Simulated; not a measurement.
# Re2S3: a trial structure relaxed, part 2 of 2

Aim: relax Re2S3 from this start, A-type sesquioxide type (P-3m1, No. 164), and see where it ends.

DFT PBE, scalar-relativistic, plane waves, PAW.

## (4) Relaxing cell and atoms

input.yaml reads:

```yaml
crystal:
  lattice:
    - [3.801499969, 0.0, 0.0]
    - [-1.9007499845, 3.2921955456, 0.0]
    - [0.0, 0.0, 6.4432156052]
  atoms:
    - { symbol: Re, position: [0.3333333333, 0.6666666667, 0.2528303947] }
    - { symbol: Re, position: [0.6666666667, 0.3333333333, 0.7471696053] }
    - { symbol: S, position: [0.0, 0.0, 0.0] }
    - { symbol: S, position: [0.3333333333, 0.6666666667, 0.6277434266] }
    - { symbol: S, position: [0.6666666667, 0.3333333333, 0.3722565734] }
basis:
  ecutwfc: 420
kpoints:
  mp_grid: { grid: [12, 12, 6] }
hamiltonian:
  xc: pbe
scf:
  occupations: { method: gaussian, width: 0.1 }
output:
  forces: true
  stress: true
  eigenvalues: true
relax:
  adjacent_minimum: "off"
  f_tol: 0.01
  max_steps: 80
  cell: { stress_tol: 0.05 }
```

Started as:

```bash
$ dft run input.yaml --threads 1 --pin off --max-ram 2560MiB --backend cpu --events-out ev --progress --plain --runs-dir out
```

The program printed:

```text
Warning: RAYON_NUM_THREADS=1 ignored (pool sized by the plan → 1); use --threads N
Engine: dft, aarch64-unknown-linux-gnu
Pseudopotentials: kind: paw
Pseudopotential: Re, paw, valence charge 15, recommended cutoff 420 eV (normal), Re.paw
Pseudopotential: S, paw, valence charge 6, recommended cutoff 420 eV (normal), S.paw
Functional definition: PBE
  parameter kappa = 0.804
  parameter beta = 0.06672455060314922
  exchange = pbe_x(kappa = kappa, mu = beta*pi^2/3)
  correlation = pbe_c(beta = beta)
Crystal: 5 atoms, lattice volume = 80.639 Å³
Basis set: ecut = 420 eV, 1581 PW (Γ), exchange–correlation on 54×54×90 points (8 copies of the dense FFT grid, shifted against one another)
Bands: 29, of which v1, the nominal top of the filled ones, is band 24 counted from 1 (23 counted from 0)
Symmetry: 12 space group operations
Space group: P-3m1 (ITA 164), of the structure as read, at distance tolerance 4.3e-5 Å
k-points: 100 of 864
Non-local potential: Re, projectors of the file, l = 0: 3, l = 1: 2, l = 2: 2, l = 3: 1
Non-local potential: S, projectors of the file, l = 0: 2, l = 1: 2, l = 2: 2
PAW form: soft (Blöchl's): semilocal exchange-correlation on the pseudo side does not see the compensation charge
PAW one-centre angular grid: Re, 590 points (default); XC on 64 Gauss nodes
PAW one-centre angular grid: S, 110 points (default); XC on 64 Gauss nodes
Initial density: superposition of atomic densities (neutral atoms: chi_scale 0, normalization atom), corrected by the library's trained network
Initial wavefunctions: pseudopotential atomic-orbital guess
Functional: x = pbe(κ = 0.804, μ = 0.2195149727645171), c = pbe(β = 0.06672455060314922)
SCF iter   1: F=—  HF=-24440.705422 eV  |F-HF|=—  |Δ(HF+E_count)|=         —  Δρ=1.13e-2  dr2=1.65e-1  ethr=1.77e-3  ⟨swp⟩=5.3  Hψ=11959  notcnv=0
preconditioner: auto → Kerker (q_TF=auto, 2.502 Å⁻¹)  [metal: Δε(μ)=0.021 eV  Ē_g=7.597 eV  σ=0.100 eV  W_gap=0.12  n_scr=22 (ndim 8)  ℏωp=23.4 eV  f_vac=0.005  D(μ)=1.65/eV (n_scr^D=8)]
SCF iter   2: F=—  HF=-24440.685103 eV  |F-HF|=—  |Δ(HF+E_count)|=   2.03e-2  Δρ=6.12e-3  dr2=5.41e-2  ethr=3.44e-4  ⟨swp⟩=1.0  Hψ=3701  notcnv=0
SCF iter   3: F=—  HF=-24440.677619 eV  |F-HF|=—  |Δ(HF+E_count)|=   7.48e-3  Δρ=8.59e-4  dr2=1.34e-3  ethr=1.13e-4  ⟨swp⟩=2.0  Hψ=3953  notcnv=0
SCF iter   4: F=—  HF=-24440.677438 eV  |F-HF|=—  |Δ(HF+E_count)|=   1.81e-4  Δρ=2.02e-4  dr2=4.94e-5  ethr=2.80e-6  ⟨swp⟩=2.0  Hψ=4029  notcnv=0
SCF iter   5: F=—  HF=-24440.677385 eV  |F-HF|=—  |Δ(HF+E_count)|=   5.30e-5  Δρ=5.32e-5  dr2=4.03e-6  ethr=1.03e-7  ⟨swp⟩=2.1  Hψ=4150  notcnv=0
SCF iter   6: F=—  HF=-24440.677385 eV  |F-HF|=—  |Δ(HF+E_count)|=   7.37e-7  Δρ=1.51e-5  dr2=3.37e-7  ethr=8.40e-9  ⟨swp⟩=2.0  Hψ=4206  notcnv=0
SCF iter   7: F=-24440.677385 eV  HF=-24440.677385 eV  |F-HF|=1.68e-8  |Δ(HF+E_count)|=   1.54e-7  Δρ=4.30e-6  dr2=2.25e-8  ethr=2.08e-10  ⟨swp⟩=6.8  Hψ=12331  notcnv=0
SCF 1 converged in 7 iterations: F = -24440.677385 eV  dr2 = 2.25e-8
relax step   1: F+E_penalty+E_count = -24440.67738547 eV  Δ(F+E_penalty+E_count) = +0.000e0 eV  max|allowed force component| = 8.756e-2 eV/Å  Δτ_max = 0.0000 Å  P = +0.068 GPa  Ω = 80.639 Å³  (7 SCF iters, dr2 threshold 1.00e-7 eV, accepted)
Crystal: 5 atoms, lattice volume = 80.540 Å³
Initial density: handed on by an earlier stage of this run
Initial wavefunctions: those handed on with the density
iter 1 solved again at ethr=2.59e-6 eV; its pass at ethr=3.10e-3 eV (dr2=1.24e-3 eV) is discarded
SCF iter   1: F=—  HF=-24440.678147 eV  |F-HF|=—  |Δ(HF+E_count)|=         —  Δρ=1.26e-3  dr2=1.26e-3  ethr=2.59e-6  ⟨swp⟩=2.1  Hψ=13280  notcnv=0
preconditioner: auto → Kerker (q_TF=auto, 2.503 Å⁻¹)  [metal: Δε(μ)=0.008 eV  Ē_g=7.583 eV  σ=0.100 eV  W_gap=0.05  n_scr=22 (ndim 8)  ℏωp=23.4 eV  f_vac=0.002  D(μ)=1.65/eV (n_scr^D=8)]
SCF iter   2: F=—  HF=-24440.678002 eV  |F-HF|=—  |Δ(HF+E_count)|=   1.45e-4  Δρ=6.89e-4  dr2=4.72e-4  ethr=2.59e-6  ⟨swp⟩=1.0  Hψ=2900  notcnv=0
SCF iter   3: F=—  HF=-24440.677880 eV  |F-HF|=—  |Δ(HF+E_count)|=   1.22e-4  Δρ=9.07e-5  dr2=1.75e-5  ethr=9.84e-7  ⟨swp⟩=2.0  Hψ=4157  notcnv=0
SCF iter   4: F=—  HF=-24440.677878 eV  |F-HF|=—  |Δ(HF+E_count)|=   2.21e-6  Δρ=2.74e-5  dr2=1.20e-6  ethr=3.65e-8  ⟨swp⟩=2.1  Hψ=3803  notcnv=0
iter 5 did not close the SCF: its close was put off for the readings that it lacked (scf_convergence_deferred on its scf_iter line)
SCF iter   5: F=-24440.677878 eV  HF=-24440.677878 eV  |F-HF|=4.03e-8  |Δ(HF+E_count)|=   1.53e-7  Δρ=9.26e-6  dr2=1.23e-7  ethr=2.49e-9  ⟨swp⟩=2.0  Hψ=4100  notcnv=0
SCF iter   6: F=-24440.677878 eV  HF=-24440.677878 eV  |F-HF|=5.26e-9  |Δ(HF+E_count)|=   7.39e-8  Δρ=2.49e-6  dr2=8.08e-9  ethr=2.57e-10  ⟨swp⟩=2.0  Hψ=9971  notcnv=0
SCF 2 converged in 6 iterations: F = -24440.677878 eV  dr2 = 8.08e-9
relax step   2: F+E_penalty+E_count = -24440.67787834 eV  Δ(F+E_penalty+E_count) = -4.929e-4 eV  max|allowed force component| = 5.129e-2 eV/Å  Δτ_max = 0.0052 Å  P = +0.045 GPa  Ω = 80.540 Å³  energy of the carried Pulay correction = +3.852e-5 eV  (6 SCF iters, dr2 threshold 4.79e-7 eV, accepted)
Crystal: 5 atoms, lattice volume = 80.518 Å³
iter 1 solved again at ethr=9.17e-8 eV; its pass at ethr=3.10e-3 eV (dr2=4.40e-5 eV) is discarded
SCF iter   1: F=—  HF=-24440.678111 eV  |F-HF|=—  |Δ(HF+E_count)|=         —  Δρ=3.84e-4  dr2=5.18e-5  ethr=9.17e-8  ⟨swp⟩=2.3  Hψ=14738  notcnv=0
preconditioner: auto → Kerker (q_TF=auto, 2.503 Å⁻¹)  [metal: Δε(μ)=0.004 eV  Ē_g=7.583 eV  σ=0.100 eV  W_gap=0.02  n_scr=22 (ndim 8)  ℏωp=23.4 eV  f_vac=0.002  D(μ)=1.66/eV (n_scr^D=8)]
SCF iter   2: F=—  HF=-24440.678064 eV  |F-HF|=—  |Δ(HF+E_count)|=   4.69e-5  Δρ=2.05e-4  dr2=1.45e-5  ethr=9.17e-8  ⟨swp⟩=1.0  Hψ=2901  notcnv=0
SCF iter   3: F=—  HF=-24440.678062 eV  |F-HF|=—  |Δ(HF+E_count)|=   1.51e-6  Δρ=2.25e-5  dr2=3.57e-7  ethr=3.01e-8  ⟨swp⟩=2.2  Hψ=5064  notcnv=0
iter 4 did not close the SCF: its close was put off for the readings that it lacked (scf_convergence_deferred on its scf_iter line)
SCF iter   4: F=-24440.678062 eV  HF=-24440.678062 eV  |F-HF|=1.00e-8  |Δ(HF+E_count)|=   2.13e-8  Δρ=5.42e-6  dr2=1.25e-8  ethr=7.43e-10  ⟨swp⟩=2.1  Hψ=4274  notcnv=0
iter 5 did not close the SCF: its close was put off for the readings that it lacked (scf_convergence_deferred on its scf_iter line)
SCF iter   5: F=-24440.678062 eV  HF=-24440.678062 eV  |F-HF|=6.95e-10  |Δ(HF+E_count)|=   1.07e-8  Δρ=1.26e-6  dr2=1.98e-9  ethr=2.60e-11  ⟨swp⟩=2.0  Hψ=4160  notcnv=0
SCF iter   6: F=-24440.678062 eV  HF=-24440.678062 eV  |F-HF|=6.91e-11  |Δ(HF+E_count)|=   1.36e-9  Δρ=3.72e-7  dr2=3.38e-10  ethr=4.13e-12  ⟨swp⟩=1.0  Hψ=7536  notcnv=0
SCF 3 converged in 6 iterations: F = -24440.678062 eV  dr2 = 3.38e-10
relax step   3: F+E_penalty+E_count = -24440.67806224 eV  Δ(F+E_penalty+E_count) = -1.839e-4 eV  max|allowed force component| = 8.248e-3 eV/Å  Δτ_max = 0.0031 Å  P = +0.068 GPa  Ω = 80.518 Å³  energy of the carried Pulay correction = +4.694e-5 eV  (6 SCF iters, dr2 threshold 1.64e-7 eV, accepted)
Crystal: 5 atoms, lattice volume = 80.567 Å³
iter 1 solved again at ethr=3.25e-8 eV; its pass at ethr=3.10e-3 eV (dr2=1.56e-5 eV) is discarded
SCF iter   1: F=—  HF=-24440.678102 eV  |F-HF|=—  |Δ(HF+E_count)|=         —  Δρ=1.78e-4  dr2=1.68e-5  ethr=3.25e-8  ⟨swp⟩=2.1  Hψ=14497  notcnv=0
preconditioner: auto → Kerker (q_TF=auto, 2.503 Å⁻¹)  [metal: Δε(μ)=0.008 eV  Ē_g=7.578 eV  σ=0.100 eV  W_gap=0.04  n_scr=22 (ndim 8)  ℏωp=23.4 eV  f_vac=0.002  D(μ)=1.66/eV (n_scr^D=8)]
SCF iter   2: F=—  HF=-24440.678058 eV  |F-HF|=—  |Δ(HF+E_count)|=   4.41e-5  Δρ=9.69e-5  dr2=5.72e-6  ethr=3.25e-8  ⟨swp⟩=1.0  Hψ=2900  notcnv=0
SCF iter   3: F=—  HF=-24440.678055 eV  |F-HF|=—  |Δ(HF+E_count)|=   3.63e-6  Δρ=1.04e-5  dr2=2.39e-7  ethr=1.19e-8  ⟨swp⟩=2.6  Hψ=4547  notcnv=0
SCF iter   4: F=—  HF=-24440.678055 eV  |F-HF|=—  |Δ(HF+E_count)|=   2.79e-8  Δρ=4.41e-6  dr2=1.46e-8  ethr=4.98e-10  ⟨swp⟩=2.0  Hψ=3904  notcnv=0
iter 5 did not close the SCF: its close was put off for the readings that it lacked (scf_convergence_deferred on its scf_iter line)
SCF iter   5: F=-24440.678055 eV  HF=-24440.678055 eV  |F-HF|=4.44e-10  |Δ(HF+E_count)|=   3.62e-9  Δρ=9.17e-7  dr2=9.13e-10  ethr=3.03e-11  ⟨swp⟩=2.0  Hψ=4065  notcnv=0
SCF iter   6: F=-24440.678055 eV  HF=-24440.678055 eV  |F-HF|=4.00e-11  |Δ(HF+E_count)|=  6.44e-10  Δρ=2.15e-7  dr2=4.06e-11  ethr=1.90e-12  ⟨swp⟩=2.0  Hψ=8391  notcnv=0
SCF 4 converged in 6 iterations: F = -24440.678055 eV  dr2 = 4.06e-11
relax step   4: F+E_penalty+E_count = -24440.67805470 eV  Δ(F+E_penalty+E_count) = +7.544e-6 eV  max|allowed force component| = 1.019e-3 eV/Å  Δτ_max = 0.0009 Å  P = -0.061 GPa  Ω = 80.567 Å³  energy of the carried Pulay correction = +2.771e-5 eV  (6 SCF iters, dr2 threshold 1.40e-8 eV, accepted)
Crystal: 5 atoms, lattice volume = 80.531 Å³
iter 1 solved again at ethr=9.55e-9 eV; its pass at ethr=3.10e-3 eV (dr2=4.58e-6 eV) is discarded
SCF iter   1: F=—  HF=-24440.678119 eV  |F-HF|=—  |Δ(HF+E_count)|=         —  Δρ=8.29e-5  dr2=4.28e-6  ethr=9.55e-9  ⟨swp⟩=2.0  Hψ=14697  notcnv=0
preconditioner: auto → Kerker (q_TF=auto, 2.503 Å⁻¹)  [metal: Δε(μ)=0.008 eV  Ē_g=7.580 eV  σ=0.100 eV  W_gap=0.05  n_scr=22 (ndim 8)  ℏωp=23.4 eV  f_vac=0.002  D(μ)=1.66/eV (n_scr^D=8)]
SCF iter   2: F=—  HF=-24440.678075 eV  |F-HF|=—  |Δ(HF+E_count)|=   4.44e-5  Δρ=4.48e-5  dr2=1.26e-6  ethr=8.92e-9  ⟨swp⟩=1.0  Hψ=2900  notcnv=0
SCF iter   3: F=—  HF=-24440.678075 eV  |F-HF|=—  |Δ(HF+E_count)|=   2.28e-7  Δρ=5.86e-6  dr2=5.21e-8  ethr=2.63e-9  ⟨swp⟩=2.1  Hψ=3988  notcnv=0
iter 4 did not close the SCF: its close was put off for the readings that it lacked (scf_convergence_deferred on its scf_iter line)
SCF iter   4: F=-24440.678075 eV  HF=-24440.678075 eV  |F-HF|=1.56e-9  |Δ(HF+E_count)|=  9.57e-10  Δρ=2.33e-6  dr2=5.72e-9  ethr=1.09e-10  ⟨swp⟩=2.0  Hψ=4051  notcnv=0
iter 5 did not close the SCF: its close was put off for the readings that it lacked (scf_convergence_deferred on its scf_iter line)
SCF iter   5: F=-24440.678075 eV  HF=-24440.678075 eV  |F-HF|=3.46e-10  |Δ(HF+E_count)|=   2.48e-9  Δρ=6.60e-7  dr2=5.45e-10  ethr=1.19e-11  ⟨swp⟩=2.0  Hψ=4176  notcnv=0
SCF iter   6: F=-24440.678075 eV  HF=-24440.678075 eV  |F-HF|=3.64e-12  |Δ(HF+E_count)|=  5.09e-10  Δρ=1.78e-7  dr2=5.61e-11  ethr=1.13e-12  ⟨swp⟩=1.4  Hψ=8030  notcnv=0
SCF 5 converged in 6 iterations: F = -24440.678075 eV  dr2 = 5.61e-11
relax step   5: F+E_penalty+E_count = -24440.67807479 eV  Δ(F+E_penalty+E_count) = -2.009e-5 eV  max|allowed force component| = 1.241e-3 eV/Å  Δτ_max = 0.0003 Å  P = +0.004 GPa  Ω = 80.531 Å³  energy of the carried Pulay correction = +4.187e-5 eV  (6 SCF iters, dr2 threshold 9.60e-9 eV, accepted)
Initial wavefunctions: pseudopotential atomic-orbital guess (no wavefunctions were taken with the density)
iter 1 solved again at ethr=1.02e-7 eV; its pass at ethr=3.10e-3 eV (dr2=4.90e-5 eV) is discarded
SCF iter   1: F=—  HF=-24440.678071 eV  |F-HF|=—  |Δ(HF+E_count)|=         —  Δρ=4.03e-6  dr2=2.96e-9  ethr=1.02e-7  ⟨swp⟩=3.6  Hψ=19805  notcnv=0
eigensolver tolerance schedule: the retry pair's looser diagonalisation over-reported the residual by 16549.02 of it (diagonalisation noise at 1.20 of the residual, at the tolerance the schedule requests for it); recorded, not acted on — ethr = c·dr2/N_el stays at c = 1.0e-1
preconditioner: auto → Kerker (q_TF=auto, 2.503 Å⁻¹)  [metal: Δε(μ)=0.008 eV  Ē_g=7.581 eV  σ=0.100 eV  W_gap=0.05  n_scr=22 (ndim 8)  ℏωp=23.4 eV  f_vac=0.002  D(μ)=1.66/eV (n_scr^D=8)]
SCF iter   2: F=—  HF=-24440.678028 eV  |F-HF|=—  |Δ(HF+E_count)|=   4.23e-5  Δρ=2.01e-6  dr2=4.93e-10  ethr=6.16e-12  ⟨swp⟩=3.1  Hψ=7307  notcnv=0
SCF iter   3: F=—  HF=-24440.678028 eV  |F-HF|=—  |Δ(HF+E_count)|=  9.09e-11  Δρ=8.43e-7  dr2=8.89e-11  ethr=1.03e-12  ⟨swp⟩=2.0  Hψ=3738  notcnv=0
iter 4 did not close the SCF: its close was put off for the readings that it lacked (scf_convergence_deferred on its scf_iter line)
SCF iter   4: F=-24440.678028 eV  HF=-24440.678028 eV  |F-HF|=7.28e-12  |Δ(HF+E_count)|=  4.73e-11  Δρ=5.08e-8  dr2=2.66e-12  ethr=1.00e-12  ⟨swp⟩=1.0  Hψ=2900  notcnv=0
iter 5 did not close the SCF: its close was put off for the readings that it lacked (scf_convergence_deferred on its scf_iter line)
SCF iter   5: F=-24440.678028 eV  HF=-24440.678028 eV  |F-HF|=3.64e-12  |Δ(HF+E_count)|=  3.64e-12  Δρ=1.75e-8  dr2=5.57e-13  ethr=1.00e-12  ⟨swp⟩=1.0  Hψ=2900  notcnv=0
iter 6 did not close the SCF: its close was put off for the readings that it lacked (scf_convergence_deferred on its scf_iter line)
SCF iter   6: F=-24440.678028 eV  HF=-24440.678028 eV  |F-HF|=1.09e-11  |Δ(HF+E_count)|=  7.28e-12  Δρ=1.22e-8  dr2=1.11e-13  ethr=1.00e-12  ⟨swp⟩=1.0  Hψ=2900  notcnv=0
iter 7 did not close the SCF: its close was put off for the readings that it lacked (scf_convergence_deferred on its scf_iter line)
SCF iter   7: F=-24440.678028 eV  HF=-24440.678028 eV  |F-HF|=1.46e-11  |Δ(HF+E_count)|=  7.28e-12  Δρ=7.85e-9  dr2=4.57e-14  ethr=1.00e-12  ⟨swp⟩=1.0  Hψ=2900  notcnv=0
SCF iter   8: F=-24440.678028 eV  HF=-24440.678028 eV  |F-HF|=1.09e-11  |Δ(HF+E_count)|=  1.46e-11  Δρ=3.81e-9  dr2=1.02e-14  ethr=1.00e-12  ⟨swp⟩=1.0  Hψ=6201  notcnv=0
SCF 6 converged in 8 iterations: F = -24440.678028 eV  dr2 = 1.02e-14
relax step   6: F+E_penalty+E_count = -24440.67802847 eV  Δ(F+E_penalty+E_count) = +4.633e-5 eV  max|allowed force component| = 1.246e-3 eV/Å  Δτ_max = 0.0000 Å  P = +0.004 GPa  Ω = 80.531 Å³  stress off target by 6.20e-3 GPa  SCF on the basis re-selected at this cell (its energy is not comparable with the rows above)  (8 SCF iters)
basis re-selected at this cell: Δ(F+E_penalty+E_count) = +4.633e-5 eV, ΔP = -0.000 GPa vs the last step (what re-selecting the basis moved, of the pressure what is left beyond the Pulay correction that the steps carried, after the strain that the cell walked since its last selection, with what the two solves' SCF thresholds leave and, on support functions, any second-order correction that the steps lacked; it is no measure of the basis error at this ecutwfc). This SCF's stress stands 6.20e-3 GPa from its target on what of the cell is left free (relax.cell.stress_tol is 5.00e-2 GPa) and its largest allowed force component is 1.25e-3 eV/Å (relax.f_tol is 1.00e-2 eV/Å): within both
SCF converged after 8 iterations
Free energy (F): -24440.678028 eV
Harris-Foulkes:  -24440.678028 eV  (|F-HF|=1.09e-11)
Internal energy: -24440.669751 eV  (E = F + TS)
E sigma→0 (E₀):  -24440.673890 eV
Entropy (-TS):   -0.008278 eV (-1.656 meV/atom)
Fermi energy:    14.684463 eV
--- Per-component energies (eV) ---
  E_band       = -310.025623
  E_kinetic    = 1408.687711
  E_local      = -2710.587023  (includes V_loc(G=0)·N_el)
  E_nonlocal   = 188.140739
  E_hartree    = 988.463339
  E_xc         = -1098.405652
  E_vxc        = -870.135719  (∫ρ·V_xc dr)
  E_paw        = -19120.740225  (= ΣΔE_a)
  E_vpaw       = -303.057855  (= ΣTr[D̂ρ^β])
  E_aug_tail   = -0.000153  (compensation charges beyond the density's cutoff)
  E_ewald      = -4096.228485
  E_smearing   = -0.008278  (= −TS)
  E_closure    = 0.000000  (closes the sum)
  Σ components = -24440.678028   (vs F -24440.678028, Δ=0.00e0)
--- Forces (eV/Å), atoms counted from 1 ---
  atom   1  Re     0.00000000     0.00000000     0.00000875
  atom   2  Re    -0.00000000     0.00000000    -0.00000875
  atom   3  S      0.00000000    -0.00000000     0.00000000
  atom   4  S     -0.00000000     0.00000000    -0.00124564
  atom   5  S      0.00000000    -0.00000000     0.00124564
  max |Σ_I F_I| component: 2.31e-18 eV/Å
--- Stress (GPa, compression-positive) ---
        0.006199      -0.000000       0.000000
       -0.000000       0.006199       0.000000
        0.000000       0.000000       0.000722
  P = ⅓ Tr σ = 0.0044 GPa (0.044 kbar)
--- Band table (eV; the first three rows and the last of 100) ---
  k-point 0: bands = ["-65.3527", "-65.3520", "-27.4092", "-27.3702", "-27.2809", "-27.2809", "-27.2755", "-27.2755", "-2.0545", "0.6486", "1.0191", "7.8618", "7.9699", "7.9699", "8.7237", "8.7237", "9.1527", "12.1016", "12.1016", "12.6549", "12.6549", "12.7645", "14.3315", "14.3315", "14.5720", "15.2499", "16.7330", "16.7330", "18.4589"]
  k-point 1: bands = ["-65.3527", "-65.3521", "-27.4068", "-27.3725", "-27.2806", "-27.2806", "-27.2758", "-27.2758", "-2.0025", "0.2651", "1.3898", "7.5051", "7.8856", "7.8856", "8.8534", "8.8534", "9.6171", "12.0161", "12.0161", "12.5066", "12.8288", "12.8288", "13.9898", "13.9898", "14.6782", "15.3891", "17.1320", "17.1320", "18.7496"]
  k-point 2: bands = ["-65.3526", "-65.3522", "-27.4009", "-27.3784", "-27.2798", "-27.2798", "-27.2766", "-27.2766", "-1.8803", "-0.1610", "1.7777", "7.0339", "7.7624", "7.7624", "9.0716", "9.0716", "10.4191", "11.9573", "11.9573", "11.9875", "13.0902", "13.0902", "13.4307", "13.4307", "14.4861", "16.1668", "17.7385", "17.7385", "18.5557"]
  k-point 99: bands = ["-65.3516", "-65.3516", "-27.3857", "-27.3857", "-27.3080", "-27.3080", "-27.3029", "-27.3010", "0.0206", "0.0206", "1.2713", "6.9241", "6.9241", "7.0268", "9.4678", "10.1652", "10.1652", "10.5022", "10.5022", "10.7215", "13.1737", "13.7390", "13.9334", "13.9334", "15.7780", "15.8453", "15.8453", "17.0240", "17.0240"]
--- Relaxed structure (5 steps of the walk, 5 accepted, 1 SCFs on fresh bases) ---
  F+E_penalty+E_count = -24440.67802847 eV   max|allowed force component| = 1.246e-3 eV/Å   (the final SCF, on the basis selected at the relaxed cell)
  cell:  # Å, volume = 80.5311 Å³
    - [3.799364998642883, -1.581677102160271e-33, -3.767187941056313e-19]
    - [-1.8996824993214414, 3.290346607074166, 1.8835939705281587e-19]
    - [-6.38505966792546e-19, -1.1967887053739495e-33, 6.441853553951212]
  atoms:
    - { symbol: Re, position: [0.3333333333333333, 0.6666666666666666, 0.2516382271768211] }
    - { symbol: Re, position: [0.6666666666666666, 0.3333333333333333, 0.748361772823179] }
    - { symbol: S, position: [-4.169614117163162e-35, 7.799981978387654e-36, 6.352205873461122e-20] }
    - { symbol: S, position: [0.3333333333333333, 0.6666666666666666, 0.6279191857725414] }
    - { symbol: S, position: [0.6666666666666666, 0.3333333333333333, 0.37208081422745903] }
```

Wall time 2.4 min (1 thread of Arm Neoverse N1, shared host); peak memory 0.46 GiB.

Relaxation path:

| step | E - E(step 1) (eV/cell) | largest force component (eV/Å) | pressure (GPa) | volume (Å³) |
| --- | --- | --- | --- | --- |
| 1 | 0.0000 | 0.0876 | 0.07 | 80.64 |
| 2 | -0.0005 | 0.0513 | 0.05 | 80.54 |
| 3 | -0.0007 | 0.0082 | 0.07 | 80.52 |
| 4 | -0.0007 | 0.0010 | -0.06 | 80.57 |
| 5 | -0.0007 | 0.0012 | 0.00 | 80.53 |
| 6 | -0.0006 | 0.0012 | 0.00 | 80.53 |

Step 1 is the start. Step 6 repeats the geometry before it on a plane-wave basis chosen anew for that cell, so its energy need not be comparable with the rows above.

|  | before | after | change |
| --- | --- | --- | --- |
| a (Å) | 3.801 | 3.799 | -0.1 % |
| b (Å) | 3.801 | 3.799 | -0.1 % |
| c (Å) | 6.443 | 6.442 | 0.0 % |
| volume (Å³/atom) | 16.13 | 16.11 | -0.1 % |
| shortest distance (Å) | 2.326 | 2.327 | 0.0 % |
| space group (0.01 Å) | P-3m1 | P-3m1 | same |

Forces and stress were held to the start's 12 operations: a distortion of lower symmetry was not tested.

## (5) Results

The summary covers parts 1 to 2. Changes of volume or cell count from the first structure of part 1.

Formation energies count from the elements, computed with the same settings in runs not shown here.

| quantity | value |
| --- | --- |
| cell | a = 3.799 Å, b = 3.799 Å, c = 6.442 Å, α = 90.00°, β = 90.00°, γ = 120.00° |
| space group | P-3m1 (No. 164) |
| volume | 16.11 Å³/atom |
| gap on the mesh | none (metal) |
| formation energy from the elements | +0.331 eV/atom |

What this shows: The space group stayed P-3m1, and from the first guess the volume went from 17.96 to 16.11 Å³/atom. The formation energy of +0.33 eV/atom is positive, so the elements lie lower than this structure; another structure of the compound can lie lower. Spin-orbit coupling is left out for Re.
